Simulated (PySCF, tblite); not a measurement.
# C4H10GeOSi: geometry, infrared bands and NMR shifts

Aim: predict the infrared bands and NMR shifts of C4H10GeOSi (`[SiH3][O][GeH]1[CH2]C=C[CH2]1`).

Computed with tblite 0.8.0 and PySCF 2.14.0, with density-fitted response routines of our own, on a single molecule in the gas phase. Atoms are numbered from 0 throughout.

## 1. The starting structure

17 atoms, charge 0, multiplicity 1; geometry from: force field or distance geometry start.

Bonds of the start (Å): Si0–O1 1.74, O1–Ge2 1.73, Ge2–C3 1.97, C3–C4 1.48, C4–C5 1.28, C5–C6 1.48, C6–Ge2 1.96, Si0–H7 1.45, Si0–H8 1.46, Si0–H9 1.48, Ge2–H10 1.53, C3–H11 1.10, C3–H12 1.12, C4–H13 1.12, C5–H14 1.14, C6–H15 1.10, C6–H16 1.11.

## 2. Relaxing the molecule with GFN2-xTB

Job settings and geometry (Å):

```
{"job": {"kind": "relax", "xc": "GFN2-xTB", "basis": "xTB"}, "charge": 0, "multiplicity": 1}
Si     2.978900    -0.540100    -0.425800
O      1.499200    -0.174500     0.417700
Ge     0.118800     0.006500    -0.606500
C     -1.365700    -1.172100    -0.061100
C     -1.902300    -0.331300     1.031700
C     -1.693000     0.931300     1.023300
C     -0.905300     1.578700    -0.043000
H      2.936200    -1.890100    -0.942500
H      3.284200     0.489300    -1.420000
H      4.031800    -0.438300     0.603800
H      0.364500    -0.052200    -2.118400
H     -2.036900    -1.303500    -0.925900
H     -0.954000    -2.129900     0.340700
H     -2.499900    -0.824800     1.842900
H     -2.103700     1.597800     1.857500
H     -1.512800     1.873800    -0.906900
H     -0.247000     2.391400     0.322300
```

Run with:

```sh
$ OMP_NUM_THREADS=1 python probes_run.py task.json out
```

This one command runs all jobs of the session in turn.

The program printed:

```text
step      E/eV     max force
  0    -582.08889    4.532
  1    -582.36200    3.307
  2    -582.52678    0.908
  3    -582.58583    0.775
  4    -582.63529    0.841
  5    -582.70133    0.531
  6    -582.72066    0.342
  7    -582.73907    0.296
  8    -582.75159    0.325
  9    -582.76275    0.283
 10    -582.77173    0.293
 11    -582.78170    0.264
 12    -582.79350    0.332
 13    -582.80598    0.305
 14    -582.81692    0.240
 15    -582.82514    0.187
 16    -582.83057    0.193
 17    -582.83514    0.212
 18    -582.84078    0.236
 19    -582.84698    0.223
 20    -582.85264    0.185
 21    -582.85758    0.176
 22    -582.86241    0.182
 23    -582.86795    0.203
 24    -582.87524    0.260
 25    -582.88378    0.220
 26    -582.89168    0.288
 27    -582.89799    0.283
 28    -582.90215    0.170
 29    -582.90423    0.110
 30    -582.90547    0.076
 31    -582.90646    0.074
 32    -582.90750    0.096
 33    -582.90868    0.120
 34    -582.90971    0.073
 35    -582.91043    0.065
 36    -582.91103    0.075
 37    -582.91173    0.077
 38    -582.91310    0.088
 39    -582.91443    0.099
 40    -582.91574    0.098
 41    -582.91681    0.088
 42    -582.91791    0.101
 43    -582.91917    0.116
 44    -582.92031    0.109
 45    -582.92112    0.074
 46    -582.92179    0.074
 47    -582.92246    0.086
 48    -582.92318    0.108
 49    -582.92382    0.075
 50    -582.92428    0.031
 51    -582.92441    0.026
 52    -582.92466    0.026
 53    -582.92475    0.020
 54    -582.92482    0.018
 55    -582.92487    0.016
 56    -582.92491    0.015
 57    -582.92494    0.013
 58    -582.92497    0.011
 59    -582.92500    0.013
 60    -582.92503    0.012
 61    -582.92505    0.011
 62    -582.92508    0.011
 63    -582.92510    0.012
 64    -582.92513    0.012
 65    -582.92515    0.014
 66    -582.92518    0.013
 67    -582.92521    0.011
 68    -582.92524    0.011
 69    -582.92527    0.012
 70    -582.92530    0.016
 71    -582.92537    0.023
 72    -582.92547    0.107
 73    -582.92586    0.094
 74    -582.92597    0.276
 75    -582.92890    0.134
 76    -582.93006    0.341
 77    -582.93404    0.149
 78    -582.93737    0.105
 79    -582.93642    0.345
 80    -582.94104    0.120
 81    -582.94319    0.105
 82    -582.94923    0.225
 83    -582.95156    0.098
 84    -582.95254    0.080
 85    -582.95365    0.079
 86    -582.95448    0.070
 87    -582.95556    0.062
 88    -582.95583    0.046
 89    -582.95606    0.024
 90    -582.95618    0.027
 91    -582.95627    0.026
 92    -582.95640    0.019
 93    -582.95650    0.020
 94    -582.95658    0.024
 95    -582.95667    0.024
 96    -582.95676    0.023
 97    -582.95684    0.015
 98    -582.95691    0.020
 99    -582.95697    0.020
100    -582.95704    0.022
101    -582.95713    0.022
102    -582.95723    0.025
103    -582.95732    0.030
104    -582.95741    0.026
105    -582.95750    0.022
106    -582.95759    0.022
107    -582.95767    0.020
108    -582.95775    0.030
109    -582.95785    0.037
110    -582.95799    0.039
111    -582.95820    0.036
112    -582.95847    0.040
113    -582.95874    0.039
114    -582.95893    0.025
115    -582.95905    0.025
116    -582.95918    0.028
117    -582.95938    0.034
118    -582.95977    0.052
119    -582.96045    0.071
120    -582.96143    0.096
121    -582.96255    0.098
122    -582.96356    0.075
123    -582.96426    0.071
124    -582.96471    0.084
125    -582.96537    0.081
126    -582.96479    0.180
127    -582.96713    0.063
128    -582.96818    0.060
129    -582.96869    0.153
130    -582.97043    0.060
131    -582.97100    0.050
132    -582.97156    0.090
133    -582.97205    0.050
134    -582.97255    0.044
135    -582.97330    0.046
136    -582.97383    0.055
137    -582.97428    0.066
138    -582.97454    0.050
139    -582.97470    0.021
140    -582.97478    0.030
141    -582.97489    0.028
142    -582.97501    0.023
143    -582.97507    0.018
144    -582.97513    0.015
145    -582.97518    0.016
146    -582.97525    0.022
147    -582.97532    0.023
148    -582.97538    0.015
149    -582.97542    0.015
150    -582.97544    0.011
151    -582.97547    0.011
152    -582.97550    0.009
```

Hardware: 1 thread of Arm Neoverse N1, shared host.

Step by step: (not every step is listed)

```
step  energy from step 0 (eV)  largest force (eV/Å)
   0                   0.0000                4.5324
   1                  -0.2731                3.3071
   2                  -0.4379                0.9081
   3                  -0.4969                0.7749
   4                  -0.5464                0.8407
   5                  -0.6124                0.5308
   6                  -0.6318                0.3419
   7                  -0.6502                0.2961
   8                  -0.6627                0.3250
  21                  -0.7687                0.1760
  34                  -0.8208                0.0725
  47                  -0.8336                0.0859
  60                  -0.8361                0.0122
  73                  -0.8370                0.0937
  86                  -0.8656                0.0698
  99                  -0.8681                0.0198
 112                  -0.8696                0.0403
 125                  -0.8765                0.0814
 138                  -0.8857                0.0495
 147                  -0.8864                0.0233
 148                  -0.8865                0.0147
 149                  -0.8865                0.0145
 150                  -0.8866                0.0107
 151                  -0.8866                0.0111
 152                  -0.8866                0.0085
```

Close pairs (by a distance rule), those that changed most:

```
  bond  before (Å)  after (Å)  change (Å)
Si0–O1       1.742      1.622      -0.120
C5–H14       1.144      1.081      -0.063
 C4–C5       1.280      1.325      +0.045
C4–H13       1.122      1.081      -0.041
Ge2–C6       1.959      1.993      +0.034
O1–Ge2       1.728      1.755      +0.027
C3–H12       1.117      1.091      -0.027
 C5–C6       1.475      1.500      +0.024
```

The end geometry stands in the next job.

## 3. Infrared spectrum with GFN2-xTB

Job settings and geometry (Å):

```
{"job": {"kind": "ir", "xc": "GFN2-xTB", "basis": "xTB"}, "charge": 0, "multiplicity": 1}
Si     2.725199    -0.450695    -0.187771
O      1.492361    -0.207447    -1.213355
Ge    -0.239993     0.071416    -1.252826
C     -1.238398    -1.245289    -0.135641
C     -1.583642    -0.434751     1.078235
C     -1.356639     0.869689     1.115178
C     -0.745188     1.581974    -0.054521
H      2.948968    -1.895307    -0.112209
H      3.833117     0.268844    -0.809266
H      2.420650     0.079068     1.145761
H     -0.461535     0.147434    -2.752878
H     -2.147352    -1.597138    -0.625793
H     -0.656375    -2.126380     0.137552
H     -2.023269    -0.952495     1.919738
H     -1.602567     1.459023     1.987896
H     -1.474252     2.251891    -0.512118
H      0.101919     2.192193     0.262107
```

The program printed:

```text
mode    cm-1     km/mol
  1     -33.7      0.22
  2      37.2      0.38
  3      51.7      1.16
  4      87.8      1.31
  5     168.9      9.80
  6     178.7      8.15
  7     337.5     14.86
  8     356.3      0.03
  9     411.7     50.38
 10     515.3      0.42
 11     532.7    107.09
 12     590.8      3.67
 13     617.5     49.70
 14     625.2     40.04
 15     650.8     77.57
 16     676.4    250.14
 17     726.6      2.82
 18     756.8     20.60
 19     762.6    224.30
 20     769.6    104.31
 21     791.4    221.05
 22     824.4    361.41
 23     906.9      0.00
 24     935.8    366.21
 25     960.2     20.63
 26    1006.8     14.36
 27    1073.8      0.74
 28    1087.5      7.39
 29    1119.8     12.41
 30    1183.5      0.00
 31    1215.2      2.45
 32    1320.0     10.83
 33    1427.4      3.92
 34    1433.6     11.52
 35    1701.2     18.32
 36    1860.2    462.29
 37    2201.1    351.96
 38    2237.1    269.50
 39    2273.0    244.43
 40    2948.4     63.27
 41    2949.6      6.03
 42    2968.7      2.41
 43    2971.3     42.81
 44    3050.3     20.45
 45    3065.4     97.23
```

The strongest bands and the atoms that carry them (share of the mass-weighted mode):

```
cm⁻¹  km/mol                                atoms
 676   250.1         H10 38 %, H14 14 %, H13 14 %
 763   224.3                     H8 44 %, H7 27 %
 824   361.4  H7 31 %, H9 29 %, H8 27 %, Si0 10 %
 936   366.2                    O1 69 %, Si0 20 %
1860   462.3                             H10 98 %
2201   352.0                              H9 89 %
2237   269.5                              H7 88 %
2273   244.4                              H8 95 %
```

## 4. NMR shieldings: PBE0/pcSseg-1

The job, as its differences from that of step 3:

```diff
@@ -1,2 +1,2 @@
-{"job": {"kind": "ir", "xc": "GFN2-xTB", "basis": "xTB"}, "charge": 0, "multiplicity": 1}
+{"job": {"kind": "nmr", "xc": "PBE0", "basis": "pcSseg-1"}, "charge": 0, "multiplicity": 1}
 Si     2.725199    -0.450695    -0.187771
```

With the program's defaults for keys left out, this is: GIAO PBE0/pcSseg-1 NMR shielding, non-relativistic, gas phase.

The program printed:

```text
coarse grid: 64448 points
cycle   1  E = -2599.0980736316  dE =  1.281e-01  |g| = 1.207e+00  |ddm| = 3.887e+00
cycle   2  E = -2598.7945477128  dE =  3.035e-01  |g| = 1.725e+00  |ddm| = 2.011e+00
cycle   3  E = -2599.2636876172  dE = -4.691e-01  |g| = 2.998e-01  |ddm| = 1.546e+00
cycle   4  E = -2599.2789773902  dE = -1.529e-02  |g| = 8.285e-02  |ddm| = 2.666e-01
cycle   5  E = -2599.2800082974  dE = -1.031e-03  |g| = 1.146e-02  |ddm| = 6.650e-02
cycle   6  E = -2599.2800369535  dE = -2.866e-05  |g| = 3.517e-03  |ddm| = 1.336e-02
cycle   7  E = -2599.2800393309  dE = -2.377e-06  |g| = 9.476e-04  |ddm| = 3.187e-03
final grid: 134728 points
cycle   8  E = -2599.2800272812  dE =  1.001e-07  |g| = 1.193e-03  |ddm| = 2.227e-03
cycle   9  E = -2599.2800268718  dE =  4.094e-07  |g| = 1.742e-03  |ddm| = 2.433e-03
cycle  10  E = -2599.2800275984  dE = -7.266e-07  |g| = 2.418e-04  |ddm| = 1.529e-03
cycle  11  E = -2599.2800276126  dE = -1.419e-08  |g| = 2.025e-05  |ddm| = 2.124e-04
cycle  12  E = -2599.2800276127  dE = -9.686e-11  |g| = 3.955e-06  |ddm| = 2.172e-05
converged SCF energy = -2599.2800276127

GIAO shielding tensors (ppm)
atom      isotropic    diamagn.    paramagn.     s11        s22        s33       span
  0 Si     389.792     880.177    -490.385    346.638    352.683    470.054    123.415
  1 O      327.977     403.397     -75.420    246.395    357.732    379.802    133.407
  2 Ge    1260.687    2754.514   -1493.827   1178.389   1265.794   1337.877    159.489
  3 C      162.955     253.539     -90.585    152.422    158.911    177.531     25.108
  4 C       49.149     255.727    -206.578    -58.770     61.444    144.772    203.543
  5 C       48.523     255.685    -207.162    -59.160     59.631    145.097    204.258
  6 C      162.695     253.493     -90.799    151.651    158.134    178.300     26.648
  7 H       26.634      29.595      -2.961     22.911     24.651     32.340      9.429
  8 H       26.589      28.881      -2.292     22.759     24.364     32.645      9.885
  9 H       26.783      31.069      -4.287     22.733     26.229     31.386      8.653
 10 H       25.727      28.103      -2.376     18.601     21.082     37.500     18.899
 11 H       29.981      29.935       0.046     25.114     26.949     37.879     12.765
 12 H       29.878      31.922      -2.044     25.557     27.551     36.526     10.969
 13 H       25.399      30.895      -5.497     22.745     26.331     27.120      4.375
 14 H       25.367      30.857      -5.490     22.738     26.375     26.988      4.251
 15 H       29.941      29.906       0.035     25.079     26.967     37.777     12.698
 16 H       29.860      31.838      -1.978     25.642     27.528     36.409     10.767
```

Run time: 71 s. Hardware: 1 thread of Arm Neoverse N1, shared host; peak memory 0.84 GiB.

Shifts follow as δ = σ(reference) − σ, with reference shieldings (ppm) from runs at the same level and on the same kind of geometry: 1H TMS 31.72, 13C TMS 186.9, 29Si TMS 349.2, 17O H2O 336.1, 73Ge GeMe4 1331. The references are single molecules in the gas phase, so shifts against H2O, NH3, PH3, H3PO4 or CFCl3 are not on the usual liquid scales and can be off by tens of ppm. Atoms listed in one row are averaged.

```
     atoms                                                     environment  σ (ppm)  δ (ppm)
    C4, C5                                                       alkene CH     48.8    138.1
    C3, C6                                    allylic sp3 CH2 bonded to Ge    162.8     24.1
  H13, H14                                        hydrogen on an alkene CH    25.38     6.33
       H10  hydrogen on a germanium bonded to 2 C, O, in a 5-membered ring    25.73     5.99
H7, H8, H9                               hydrogen on a silicon bonded to O    26.67     5.05
  H12, H16                     hydrogen on an allylic sp3 CH2 bonded to Ge    29.87     1.85
  H11, H15                     hydrogen on an allylic sp3 CH2 bonded to Ge    29.96     1.76
       Si0                                        silicon bonded to O, 3 H    389.8    -40.6
        O1                                         oxygen bonded to Ge, Si    328.0      8.1
       Ge2             germanium bonded to 2 C, O, H, in a 5-membered ring     1261       70
```

Charges from the same density, by scheme (e):

```
 atoms  Mulliken    IAO  Hirshfeld  ESP fit
   Si0      0.73   0.88       0.37     0.60
    O1     -0.84  -0.85      -0.33    -0.48
   Ge2      0.95   0.98       0.46     0.44
C3, C6     -0.47  -0.53      -0.16    -0.15
C4, C5     -0.15  -0.16      -0.06    -0.17
```

Mayer bond orders: Si0–O1 0.97, O1–Ge2 0.76, Ge2–C3 0.92, C3–C4 1.01, C4–C5 1.91, C5–C6 1.01, C6–Ge2 0.92.

Ring of atoms Ge2, C3, C4, C5, C6: NICS(0) -2.6, NICS(1) -3.3, NICS(1)zz -3.2 ppm (means of both faces).

## 5. Outcome

```
                                                               quantity                             value
                              strongest single infrared mode (GFN2-xTB)             1860 cm⁻¹, 462 km/mol
                                           zero-point energy (GFN2-xTB)                     74.9 kcal/mol
13C shifts against TMS (PBE0/pcSseg-1, means over atoms taken as alike)                   138.1, 24.1 ppm
 1H shifts against TMS (PBE0/pcSseg-1, means over atoms taken as alike)  6.33, 5.99, 5.05, 1.85, 1.76 ppm
                                29Si shifts against TMS (PBE0/pcSseg-1)                         -40.6 ppm
                                 17O shifts against H2O (PBE0/pcSseg-1)                           8.1 ppm
                              73Ge shifts against GeMe4 (PBE0/pcSseg-1)                            70 ppm
```

In words: The optimisation took 152 steps and gained 0.887 eV; among the close pairs (by a distance rule), Si0–O1 changed most, from 1.742 to 1.622 Å. The lowest mode is imaginary (34i cm⁻¹), so the xTB geometry is not a minimum. The strongest single mode, at 1860 cm⁻¹, moves mainly H10. Unscaled tight-binding wavenumbers are off by several per cent, some by more. Its intensities can rank the bands wrongly. The most deshielded carbon is C4, C5 (mean) (alkene CH), at 138.1 ppm: the olefinic region. The most deshielded hydrogen is H13, H14 (mean) (hydrogen on an alkene CH), at 6.33 ppm: a vinylic proton, deshielded by the sp2 carbon and the C=C anisotropy. At PBE0/pcSseg-1: The widest tensor belongs to C4, C5: span 204 ppm, with a paramagnetic part of -207 ppm. Spin-orbit coupling is left out, which matters for shieldings and couplings at and beside the heavy atoms.
